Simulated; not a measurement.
# CH5MgNS: rigid scan of one bond length from a Python script

How does the energy of CH5MgNS change as one bond is stretched? Wanted for CH5MgNS: a rigid scan of one bond length. SMILES: C[S][Mg][NH2].

Program: the Python package of the program. Level of theory: MP2/def2-SVP. These are calculated values, not measurements.

### Step 1. The system

Bond lengths: C1–S2 1.748 Å, S2–Mg3 2.441 Å, Mg3–N4 2.027 Å, C1–H5 1.123 Å, C1–H6 1.158 Å, C1–H7 1.138 Å, N4–H8 1.067 Å, N4–H9 1.109 Å. Angles: C1–S2–Mg3 91.2°, S2–C1–H5 113.3°, S2–C1–H6 111.8°, S2–C1–H7 111.2°, H5–C1–H6 107.4°, H5–C1–H7 107.8°, H6–C1–H7 104.8°, S2–Mg3–N4 176.7°, Mg3–N4–H8 105.1°, Mg3–N4–H9 108.4°, H8–N4–H9 103.1°.

The script reads ch5mgns.xyz:

```xyz
9

C     0.45010    1.17980   -1.54140
S     1.86300    0.43990   -0.82540
Mg    0.48250   -0.74560    0.80160
N    -0.56740   -1.75260    2.21280
H    -0.28450    0.43330   -1.94800
H    -0.11630    1.84630   -0.78270
H     0.73790    1.88280   -2.38880
H    -1.29980   -2.30800    1.67160
H    -1.17700   -1.02210    2.78320
```

### Step 2. The code

File run_scan.py:

```python
"""Potential curve of CH5MgNS along one bond."""

import logging
import sys

import dft as az
import matplotlib.pyplot as plt
import numpy as np

logging.basicConfig(stream=sys.stdout, format="%(levelname)s:%(name)s:%(message)s")
logger = logging.getLogger("ch5mgns")
logger.setLevel(logging.INFO)


def main() -> None:
    system = az.Crystal.molecule_from_extxyz("ch5mgns.xyz")

    symbols = [site.symbol for site in system.cartesian_sites]
    start = np.array([site.position_ang for site in system.cartesian_sites])
    axis = (start[8] - start[3]) / np.linalg.norm(start[8] - start[3])
    moving = [8]
    lengths, energies = [0.976, 1.021, 1.065, 1.109, 1.154, 1.198, 1.242, 1.309], []
    for length in lengths:
        xyz = start.copy()
        xyz[moving] += (length - np.linalg.norm(start[8] - start[3])) * axis
        point = az.Crystal.molecule()
        for symbol, place in zip(symbols, xyz):
            point = point.atom(symbol, place.tolist())
        model = point.calculation()
        model = model.basis(gaussian="def2-SVP")
        model = model.correlation("mp2")
        summary = model.run().report
        energies.append(summary["free_energy_ev"])
        logger.info(f"r = {length:6.3f} A  E = {energies[-1]:.5f} eV  <S^2> = {abs(summary['mean_field']['state']['spin_squared']):.3f}")

    # quartic fit about the minimum
    fit = np.polynomial.Polynomial.fit(lengths, np.array(energies) - min(energies), 4).convert()
    roots = [r.real for r in fit.deriv().roots() if abs(r.imag) < 1e-9 and fit.deriv(2)(r.real) > 0]
    r_e = min(roots, key=lambda r: abs(r - lengths[int(np.argmin(energies))]))
    logger.info(f"minimum of the fit at {r_e:.4f} A, force constant {fit.deriv(2)(r_e):.2f} eV/A^2")
    plt.figure(figsize=(4.5, 3))
    plt.plot(lengths, np.array(energies) - min(energies), "o-")
    plt.xlabel("bond length (A)")
    plt.ylabel("E - E(min) (eV)")
    plt.tight_layout()
    plt.savefig("scan.png", dpi=100)


if __name__ == "__main__":
    main()
```

### Step 3. The input behind the calls

The engine receives this input (first run):

```yaml
crystal:
  periodic: [false, false, false]
  atoms:
    - { symbol: C, position_ang: [0.4501, 1.1798, -1.5414] }
    - { symbol: S, position_ang: [1.863, 0.4399, -0.8254] }
    - { symbol: Mg, position_ang: [0.4825, -0.7456, 0.8016] }
    - { symbol: "N", position_ang: [-0.5674, -1.7526, 2.2128] }
    - { symbol: H, position_ang: [-0.2845, 0.4333, -1.948] }
    - { symbol: H, position_ang: [-0.1163, 1.8463, -0.7827] }
    - { symbol: H, position_ang: [0.7379, 1.8828, -2.3888] }
    - { symbol: H, position_ang: [-1.2998, -2.308, 1.6716] }
    - { symbol: H, position_ang: [-1.1037355359702108, -1.1098947686577445, 2.714646767909134] }
basis:
  gaussian:
    orbitals: def2-SVP
correlation:
  method: mp2
```

### Step 4. The run

The run is started by

```
python run_scan.py
```

The log of the run:

```text
INFO:ch5mgns:r =  0.976 A  E = -18847.05866 eV  <S^2> = 0.000
INFO:ch5mgns:r =  1.021 A  E = -18847.11853 eV  <S^2> = 0.000
INFO:ch5mgns:r =  1.065 A  E = -18847.08810 eV  <S^2> = 0.000
INFO:ch5mgns:r =  1.109 A  E = -18846.99146 eV  <S^2> = 0.000
INFO:ch5mgns:r =  1.154 A  E = -18846.84163 eV  <S^2> = 0.000
INFO:ch5mgns:r =  1.198 A  E = -18846.65858 eV  <S^2> = 0.000
INFO:ch5mgns:r =  1.242 A  E = -18846.44964 eV  <S^2> = 0.000
INFO:ch5mgns:r =  1.309 A  E = -18846.09914 eV  <S^2> = 0.000
INFO:ch5mgns:minimum of the fit at 1.0261 A, force constant 43.46 eV/A^2
```

Run time: 10 s. Hardware: 1 thread of Arm Neoverse V1, shared host; peak memory 0.25 GiB.

### Step 5. Inputs of later runs

The engine's inputs for some of the other runs:

Run 2, against run 1:

```diff
@@ -12 +12 @@
-    - { symbol: H, position_ang: [-1.1037355359702108, -1.1098947686577445, 2.714646767909134] }
+    - { symbol: H, position_ang: [-1.1284641211327717, -1.0802618430323332, 2.7377851947082235] }
```

Run 3, against run 1:

```diff
@@ -12 +12 @@
-    - { symbol: H, position_ang: [-1.1037355359702108, -1.1098947686577445, 2.714646767909134] }
+    - { symbol: H, position_ang: [-1.1526431821806091, -1.051287426865264, 2.7604094342451106] }
```

Run 7, against run 1:

```diff
@@ -12 +12 @@
-    - { symbol: H, position_ang: [-1.1037355359702108, -1.1098947686577445, 2.714646767909134] }
+    - { symbol: H, position_ang: [-1.2499089504866823, -0.9347312527386461, 2.8514205796548615] }
```

### Step 6. What each run gave

The 8 runs, in the order started:

```csv
run,distance (Å),energy from run 2 (eV),iterations in all,CPU time (s)
1,0.98,0.0599,11,1.1
2,1.02,0.0000,11,1.1
3,1.06,0.0304,11,1.1
4,1.11,0.1271,11,1.1
5,1.15,0.2769,11,1.1
6,1.20,0.4600,11,1.1
7,1.24,0.6689,11,1.1
8,1.31,1.0194,12,1.2
```

### Step 7. Results

| quantity | value |
| --- | --- |
| bond length at the fit's minimum | 1.0261 Å |
| runs compared | 8 |
| range of energy | 1.019 eV |
| lowest point, distance (Å) | 1.02 |

What this shows: The curve has its lowest point inside the range, at 1.02. The ends stand 0.0599 and 1.02 eV above it. The distance scanned is the script's pair 3, 8. Reading the output:
- The rest of the molecule is held rigid at a force-field or estimated start geometry, and the basis set is modest; single-reference methods fail as a bond breaks.
- The orbitals are restricted, so S² is zero by construction.
